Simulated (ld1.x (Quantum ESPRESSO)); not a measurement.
**A PAW potential for Rb, from input to tests**

Aim: build the potential from the settings below, then test how well it stands in for the atom: other configurations, scattering, ghost states and the plane-wave cutoff that it needs.

The numbers are computed with ld1.x (Quantum ESPRESSO) 7.5 (LDA (PW92), scalar-relativistic, spin-unpolarised reference atom).

## 1. The design

Typed settings, in words:

```json
{
  "element": "rubidium (Rb, Z = 37)",
  "type": "PAW",
  "frozen core": "[Ar] 3d10",
  "valence charge": "9",
  "reference configuration": "4s2 4p6 5s0.75 5p0.25",
  "partial waves": "4s (bound): rcut 2.05, rcutus 2.80 bohr; 5s (bound): rcut 2.05, rcutus 2.80 bohr; 4p (bound): rcut 2.60, rcutus 2.90 bohr; 5p (bound): rcut 2.60, rcutus 2.90 bohr; 4d channel at -0.1 Ry: rcut 2.65, rcutus 3.10 bohr",
  "local potential": "all-electron potential smoothed inside 2.10 bohr (lloc = -1)",
  "core correction": "Bessel-smoothed model core inside 2.35 bohr",
  "augmentation charge": "PSQ, inside the norm-conserving radii"
}
```

An earlier all-electron run gives the scale for the radii.

All-electron outer shells of the reference configuration (LDA (PW92), scalar-relativistic, ld1.x):

```json
{"shell": "3d", "level (eV)": "-104.59", "outermost node (bohr)": "–", "outermost maximum (bohr)": "0.39"}
{"shell": "4s", "level (eV)": "-32.35", "outermost node (bohr)": "0.62", "outermost maximum (bohr)": "1.25"}
{"shell": "4p", "level (eV)": "-16.41", "outermost node (bohr)": "0.64", "outermost maximum (bohr)": "1.42"}
{"shell": "5s", "level (eV)": "-2.55", "outermost node (bohr)": "1.78", "outermost maximum (bohr)": "4.22"}
{"shell": "5p", "level (eV)": "-0.97", "outermost node (bohr)": "2.20", "outermost maximum (bohr)": "6.14"}
{"shell": "4d", "level (eV)": "-0.22", "outermost node (bohr)": "0.70", "outermost maximum (bohr)": "6.29"}
```

## 2. Generating the potential

The input, Rb.in:

```
 &input
   title='Rb', zed=37., rel=1, dft='PW', iswitch=3,
   config='[Kr] 4d-2 5s0.75 5p0.25',
   nld=3, rlderiv=3.35, eminld=-4.0, emaxld=5.0, deld=0.02
 /
 &inputp
   pseudotype=3, lpaw=.true., tm=.true., lloc=-1, rcloc=2.10,
   nlcc=.true., new_core_ps=.true., rcore=2.35,
   which_augfun='PSQ', rmatch_augfun_nc=.true.,
   file_pseudopw='Rb.UPF', file_wfcaegen='ae.wfc', file_wfcncgen='nc.wfc', file_beta='beta', file_chi='chi', file_wfcusgen='us.wfc'
 /
5
4S  1  0   2.00   0.00  2.05  2.80  0.0
5S  2  0   0.75   0.00  2.05  2.80  0.0
4P  2  1   6.00   0.00  2.60  2.90  0.0
5P  3  1   0.25   0.00  2.60  2.90  0.0
4D  3  2  -2.00  -0.10  2.65  3.10  0.0
 &test
   configts(1)='4s2 4p6 5s0.75 5p0.25'
 /
```

The run is started by

```bash
$ ld1.x < Rb.in > Rb.out
```

Output in Rb.out (without the banner and most projector matrices):

```text
     Program LD1 v.7.5

     !!!!!!!!!!!!!!!!!!! WARNING !!!!!!!!!!!!!!!!!!!!!!!
     Message from routine ld1_readin:
     US requires at least two energies per channel 4D
     !!!!!!!!!!!!!!!!!!!!!!!!!!!!!!!!!!!!!!!!!!!!!!!!!!!
     --------------------------- All-electron run ----------------------------

     Rb
     scalar relativistic calculation

     atomic number is 37.00
     dft =PW   lsd =0 sic =0 latt =0  beta=0.20 tr2=1.0E-14
     Exchange-correlation= PW
                           (   1   4   0   0   0   0   0)
     mesh =1219 r(mesh) = 100.89517 a.u. xmin = -7.00 dx = 0.01250
     1 Ry =  13.60569312 eV, c = 137.03599908

     n l     nl                  e(Ry)          e(Ha)          e(eV)
     1 0     1S 1( 2.00)     -1103.2488      -551.6244    -15010.4650
     2 0     2S 1( 2.00)      -147.4277       -73.7139     -2005.8561
     2 1     2P 1( 6.00)      -130.8146       -65.4073     -1779.8238
     3 0     3S 1( 2.00)       -21.8569       -10.9285      -297.3783
     3 1     3P 1( 6.00)       -16.5298        -8.2649      -224.8987
     4 0     4S 1( 2.00)        -2.3777        -1.1889       -32.3509
     4 1     4P 1( 6.00)        -1.2058        -0.6029       -16.4058
     3 2     3D 1(10.00)        -7.6874        -3.8437      -104.5931
     5 0     5S 1( 0.75)        -0.1877        -0.0939        -2.5542
     5 1     5P 1( 0.25)        -0.0710        -0.0355        -0.9657

     final scf error:  8.6E-15 reached in  29 iterations

     Etot =   -5955.262662 Ry,   -2977.631331 Ha,  -81025.476240 eV

     Ekin =    6097.166614 Ry,    3048.583307 Ha,   82956.177874 eV
     Encl =  -14358.538926 Ry,   -7179.269463 Ha, -195357.874318 eV
     Eh   =    2500.213741 Ry,    1250.106870 Ha,   34017.140896 eV
     Exc  =    -194.104091 Ry,     -97.052045 Ha,   -2640.920691 eV

     normalization and overlap integrals

     s(1S/1S) =  1.000000  <r> =   0.0403  <r2> =    0.0022  r(max) =   0.0264
     s(2S/2S) =  1.000000  <r> =   0.1781  <r2> =    0.0374  r(max) =   0.1498
     s(2P/2P) =  1.000000  <r> =   0.1552  <r2> =    0.0295  r(max) =   0.1196
     s(3S/3S) =  1.000000  <r> =   0.5116  <r2> =    0.3008  r(max) =   0.4500
     s(3P/3P) =  1.000000  <r> =   0.5195  <r2> =    0.3156  r(max) =   0.4444
     s(4S/4S) =  1.000000  <r> =   1.4526  <r2> =    2.4105  r(max) =   1.2543
     s(4P/4P) =  1.000000  <r> =   1.7261  <r2> =    3.4678  r(max) =   1.4213
     s(3D/3D) =  1.000000  <r> =   0.5257  <r2> =    0.3388  r(max) =   0.3922
     s(5S/5S) =  1.000000  <r> =   5.0949  <r2> =   29.8978  r(max) =   4.2168
     s(5P/5P) =  1.000000  <r> =   7.4118  <r2> =   63.4304  r(max) =   6.1354

     ------------------------ End of All-electron run ------------------------

     --------------------- Generating PAW atomic setup --------------------

      Generating local potential from pseudized AE potential:
      Matching radius rcloc =   2.1000

      Local pseudo, rcloc= 2.094 Estimated cut-off energy=     5.63 Ry

      Computing core charge for nlcc:

       r > 2.37 : true rho core
      Core charge pseudized with two Bessel functions
      Integrated core pseudo-charge :   0.06
      Wfc-us  4S rcutus= 2.827  Estimated cut-off energy=     7.08 Ry
      Wfc-us  5S rcutus= 2.827  Estimated cut-off energy=    14.58 Ry
      Wfc-us  4P rcutus= 2.898  Estimated cut-off energy=    10.10 Ry
      Wfc-us  5P rcutus= 2.898  Estimated cut-off energy=    18.91 Ry
      Wfc-us  4D rcutus= 3.124  Estimated cut-off energy=    11.05 Ry

     Required augmentation: PSQ   radius:    3.100000

     Q pseudized with Bessel functions
     Expected ecutrho=      64.6422 due to l1=  0   l2=  1

     Estimated PAW energy = -232.593617 Ryd

     The PAW screened D coefficients
     0.75474     1.63928     0.00000     0.00000     0.00000
     1.63928     1.10092     0.00000     0.00000     0.00000
     0.00000     0.00000    -0.35701     0.19263     0.00000
     0.00000     0.00000     0.19263     0.05127     0.00000
     0.00000     0.00000     0.00000     0.00000    -0.01217

     The PAW descreened D coefficients (US)
     1.60798     0.06785     0.00000     0.00000     0.00000
     0.06785    -0.70255     0.00000     0.00000     0.00000
     0.00000     0.00000     2.22365    -0.01136     0.00000
     0.00000     0.00000    -0.01136    -0.36213     0.00000
     0.00000     0.00000     0.00000     0.00000     0.15834

     ------------------- End of pseudopotential generation -------------------

     [... the all-electron block is printed once more ...]


     Computing logarithmic derivative in   3.34629
     Computing logarithmic derivative in   3.34629
     Computing the partial wave expansion
     R is outside the sphere for l=    0 j= 0.00
     R is outside the sphere for l=    0 j= 0.00
     R is outside the sphere for l=    1 j= 0.00
     R is outside the sphere for l=    1 j= 0.00
     R is outside the sphere for l=    2 j= 0.00

     ---------------------- Testing the pseudopotential ----------------------

     Rb
     scalar relativistic calculation

     atomic number is 37.00   valence charge is  9.00
     dft = SLA  PW   NOGX NOGC   lsd =0 sic =0 latt =0  beta=0.20 tr2=1.0E-14
     mesh =1219 r(mesh) = 100.89517 xmin = -7.00 dx = 0.01250

     n l     nl             e AE (Ry)        e PS (Ry)    De AE-PS (Ry)
     1 0     4S   1( 2.00)       -2.37775       -2.37774       -0.00001
     2 1     4P   1( 6.00)       -1.20581       -1.20580       -0.00001
     2 0     5S   1( 0.75)       -0.18773       -0.18773       -0.00000
     3 1     5P   1( 0.25)       -0.07098       -0.07098       -0.00000

     eps = 1.6E-17  iter =  6

     Etot =   -5955.262662 Ry,   -2977.631331 Ha,  -81025.476240 eV
     Etotps =  -232.593616 Ry,    -116.296808 Ha,   -3164.597358 eV

     Ekin =      76.596294 Ry,      38.298147 Ha,    1042.145672 eV
     Encl =    -153.544207 Ry,     -76.772103 Ha,   -2089.075361 eV
     Ehrt =      38.458396 Ry,      19.229198 Ha,     523.253129 eV
     Ecxc =    -194.104098 Ry,     -97.052049 Ha,   -2640.920798 eV
     (Ecc =      -0.016228 Ry,      -0.008114 Ha,      -0.220793 eV)

     ---------------------- End of pseudopotential test ----------------------
```

Run time: 1.1 s. Hardware: 1 thread of Neoverse-V2, shared host. This counts the later configuration tests of the new file too.

All-electron and pseudo partial waves u(r) = r·R(r), from the program's wave files:

| r (bohr) | 5p AE | 5p PS |
| --- | --- | --- |
| 0.155 | -0.0231 | -0.0127 |
| 0.310 | 0.0695 | -0.0484 |
| 0.465 | 0.0646 | -0.1011 |
| 0.620 | 0.0049 | -0.1617 |
| 0.775 | -0.0596 | -0.2200 |
| 0.930 | -0.1082 | -0.2666 |
| 1.085 | -0.1361 | -0.2943 |
| 1.240 | -0.1453 | -0.2993 |
| 1.395 | -0.1395 | -0.2817 |
| 1.550 | -0.1229 | -0.2450 |
| 1.705 | -0.0988 | -0.1949 |
| 1.860 | -0.0699 | -0.1381 |
| 2.015 | -0.0383 | -0.0810 |
| 2.170 | -0.0055 | -0.0283 |
| 2.325 | 0.0274 | 0.0178 |
| 2.480 | 0.0598 | 0.0570 |
| 2.635 | 0.0911 | 0.0907 |
| 2.790 | 0.1211 | 0.1211 |
| 2.945 | 0.1494 | 0.1494 |
| 3.100 | 0.1760 | 0.1760 |
| 3.255 | 0.2009 | 0.2009 |
| 3.410 | 0.2241 | 0.2241 |
| 3.565 | 0.2455 | 0.2455 |
| 3.720 | 0.2653 | 0.2653 |
| 3.875 | 0.2834 | 0.2834 |
| 4.030 | 0.2999 | 0.2999 |

## 3. Transferability test

The input, Rb.test.in:

```
 &input
   title='Rb', zed=37., rel=1, dft='PW', iswitch=2,
   config='[Kr] 4d-2 5s0.75 5p0.25'
 /
 &test
   file_pseudo='Rb.UPF', nconf=9,
   configts(1)='4s2 4p6 5s0.75 5p0.25',
   configts(2)='4s2 4p6 5s1 5p0',
   configts(3)='4s2 4p6 5s0 5p0',
   configts(4)='4s2 4p6 5s0.5 5p0',
   configts(5)='4s1 4p6 5s1 5p0',
   configts(6)='4s2 4p6 5s0 5p1',
   configts(7)='4s2 4p5 5s1 5p0',
   configts(8)='4s2 4p6 5s0.75 5p0.25', lsdts(8)=1,
   configts(9)='4s2 4p6 5s1 5p0', lsdts(9)=1
 /
```

The run is started by

```bash
$ ld1.x < Rb.test.in > Rb.test.out
```

Rb.test.out, the pseudopotential blocks:

```text
     ---------------------- Testing the pseudopotential ----------------------

     Rb
     scalar relativistic calculation

     atomic number is 37.00   valence charge is  9.00
     dft =SLA  PW   NOGX NOGC   lsd =0 sic =0 latt =0  beta=0.20 tr2=1.0E-14
     mesh =1219 r(mesh) = 100.89517 xmin = -7.00 dx = 0.01250

     n l     nl             e AE (Ry)        e PS (Ry)    De AE-PS (Ry)
     1 0     4S   1( 2.00)       -2.37775       -2.37774       -0.00001
     2 1     4P   1( 6.00)       -1.20581       -1.20580       -0.00001
     2 0     5S   1( 0.75)       -0.18773       -0.18773       -0.00000
     3 1     5P   1( 0.25)       -0.07098       -0.07098       -0.00000

     eps = 1.5E-17  iter =  6

     Etot =   -5955.262662 Ry,   -2977.631331 Ha,  -81025.476240 eV
     Etotps =  -232.593616 Ry,    -116.296808 Ha,   -3164.597358 eV

     Ekin =      76.596294 Ry,      38.298147 Ha,    1042.145672 eV
     Encl =    -153.544207 Ry,     -76.772103 Ha,   -2089.075361 eV
     Ehrt =      38.458396 Ry,      19.229198 Ha,     523.253129 eV
     Ecxc =    -194.104098 Ry,     -97.052049 Ha,   -2640.920798 eV
     (Ecc =      -0.016228 Ry,      -0.008114 Ha,      -0.220793 eV)

     ---------------------- End of pseudopotential test ----------------------

     ---------------------- Testing the pseudopotential ----------------------

     Rb
     [...]
     n l     nl             e AE (Ry)        e PS (Ry)    De AE-PS (Ry)
     1 0     4S   1( 2.00)       -2.34978       -2.34975       -0.00003
     2 1     4P   1( 6.00)       -1.17839       -1.17837       -0.00002
     2 0     5S   1( 1.00)       -0.17367       -0.17367       -0.00000
     3 1     5P   1( 0.00)       -0.05769       -0.05769       -0.00000

     eps = 4.8E-15  iter =  8

     Etot =   -5955.291706 Ry,   -2977.645853 Ha,  -81025.871407 eV
     Etotps =  -232.622659 Ry,    -116.311330 Ha,   -3164.992518 eV
     dEtot_ae =      -0.029044 Ry
     dEtot_ps =      -0.029044 Ry,   Delta E=      -0.000001 Ry

     [...]
     ---------------------- End of pseudopotential test ----------------------

     ---------------------- Testing the pseudopotential ----------------------

     Rb
     [...]
     n l     nl             e AE (Ry)        e PS (Ry)    De AE-PS (Ry)
     1 0     4S   1( 2.00)       -2.77727       -2.77433       -0.00294
     2 1     4P   1( 6.00)       -1.60170       -1.59992       -0.00178
     2 0     5S   1( 0.00)       -0.44222       -0.44204       -0.00018
     3 1     5P   1( 0.00)       -0.25721       -0.25745        0.00024

     eps = 8.2E-15  iter =  9

     Etot =   -5954.977558 Ry,   -2977.488779 Ha,  -81021.597213 eV
     Etotps =  -232.308557 Ry,    -116.154278 Ha,   -3160.718930 eV
     dEtot_ae =       0.285103 Ry
     dEtot_ps =       0.285059 Ry,   Delta E=       0.000044 Ry

     [...]
     ---------------------- End of pseudopotential test ----------------------

     ---------------------- Testing the pseudopotential ----------------------

     Rb
     [...]
     n l     nl             e AE (Ry)        e PS (Ry)    De AE-PS (Ry)
     1 0     4S   1( 2.00)       -2.54979       -2.54872       -0.00107
     2 1     4P   1( 6.00)       -1.37690       -1.37626       -0.00064
     2 0     5S   1( 0.50)       -0.31521       -0.31517       -0.00004
     3 1     5P   1( 0.00)       -0.17059       -0.17056       -0.00002

     eps = 2.8E-16  iter =  9

     Etot =   -5955.169869 Ry,   -2977.584934 Ha,  -81024.213730 eV
     Etotps =  -232.500826 Ry,    -116.250413 Ha,   -3163.334887 eV
     dEtot_ae =       0.092793 Ry
     dEtot_ps =       0.092790 Ry,   Delta E=       0.000003 Ry

     [...]
     ---------------------- End of pseudopotential test ----------------------
```

5 tests gave no usable energy difference (4s1 4p6 5s1 5p0; 4s2 4p6 5s0 5p1; 4s2 4p5 5s1 5p0); the test run stopped with "negative rho".

Energies count from the reference configuration 4s2 4p6 5s0.75 5p0.25; the error is all-electron less pseudo.

| valence configuration | charge | ΔE all-electron (eV) | error AE − PS (meV) |
| --- | --- | --- | --- |
| 4s2 4p6 5s1 5p0 | 0 | -0.395 | 0.0 |
| 4s2 4p6 5s0 5p0 | +1 | 3.879 | +0.6 |
| 4s2 4p6 5s0.5 5p0 | +0.5 | 1.263 | 0.0 |

## 4. Scattering by logarithmic derivatives

Taken from the files of the generation run. The phase is arctan(r·u′/u) with u = r·R, unwrapped, with energies in Ry. A pole is an energy at which the radial function vanishes at the test radius. The pseudo phase is shifted by a multiple of π to meet the all-electron one at the reference energy. Levels narrower than the energy grid can be missing from the poles. Left out: s, p, where the overlap operator is not positive , so their phases aren't trusted. The last column is the largest difference on the grid between −1 and +1 Ry.

| channel | radius (bohr) | reference (Ry) | poles AE | poles PS | window around the reference with phases within 0.05 rad (Ry) | largest difference near zero (rad) |
| --- | --- | --- | --- | --- | --- | --- |
| d | 3.35 | -0.10 | 0.74, 4.42 | 0.09, 0.90 | below 0.0 | 3.088 |

Phases (rad) along the scan:

| E (Ry) | d AE | d PS |
| --- | --- | --- |
| -4.00 | 1.421 | 1.422 |
| -3.52 | 1.411 | 1.412 |
| -3.04 | 1.399 | 1.400 |
| -2.56 | 1.383 | 1.384 |
| -2.08 | 1.362 | 1.363 |
| -1.60 | 1.331 | 1.333 |
| -1.12 | 1.281 | 1.283 |
| -0.64 | 1.175 | 1.178 |
| -0.16 | 0.759 | 0.760 |
| 0.32 | -1.193 | -4.273 |
| 0.80 | -1.597 | -4.679 |
| 1.28 | -1.761 | -4.801 |
| 1.76 | -1.996 | -4.886 |
| 2.24 | -3.001 | -4.984 |
| 2.72 | -4.273 | -5.147 |
| 3.20 | -4.529 | -5.558 |
| 3.68 | -4.629 | -6.641 |
| 4.16 | -4.687 | -7.329 |
| 4.64 | -4.731 | -7.556 |

## 5. Plane-wave convergence, by spherical Bessel functions

This step uses the generator's waves and projectors in a separate script. Basis: spherical Bessel functions vanishing at 20 bohr, q² up to the cutoff; potential fixed at the reference.

No cutoffs are read. The overlap operator is not positive in s, p (lowest eigenvalue -1.072), so the test is not defined there. The ghost test is not conclusive.

## 6. Results

| quantity | value |
| --- | --- |
| cutoffs | not determined |
| bound ghosts | not determined |
| largest test error (AE − PS) | +0.6 meV, for 4s2 4p6 5s0 5p0 (5 tests unsolved) |
| largest phase difference near zero energy, channels read | 3.088 rad |
| lowest eigenvalue of the overlap (Bessel basis) | -1.072 (p) |
| density cutoff estimated by the generator | 65 Ry |

**Reading.** The overlap operator is not positive definite in s, p, so a plane-wave run would break down once the basis is large enough. By total energies transferability is very good where solved: the largest error is 0.6 meV on 3.9 eV, for 4s2 4p6 5s0 5p0. The test run broke off, so later configurations gave nothing; the verdict rests on few tests. No cutoffs are read. Ghosts could not be judged. Near zero energy the largest phase difference among the channels read is 3.09 rad, in the d channel. A step near π is an extra or missing state, not a misfit of shape. The pseudo curves have a pole with no partner nearby in the atom's: d at 0.09 Ry. At positive energy that is a spurious or a displaced resonance. These are tests on the free atom; a crystal test is still owed.
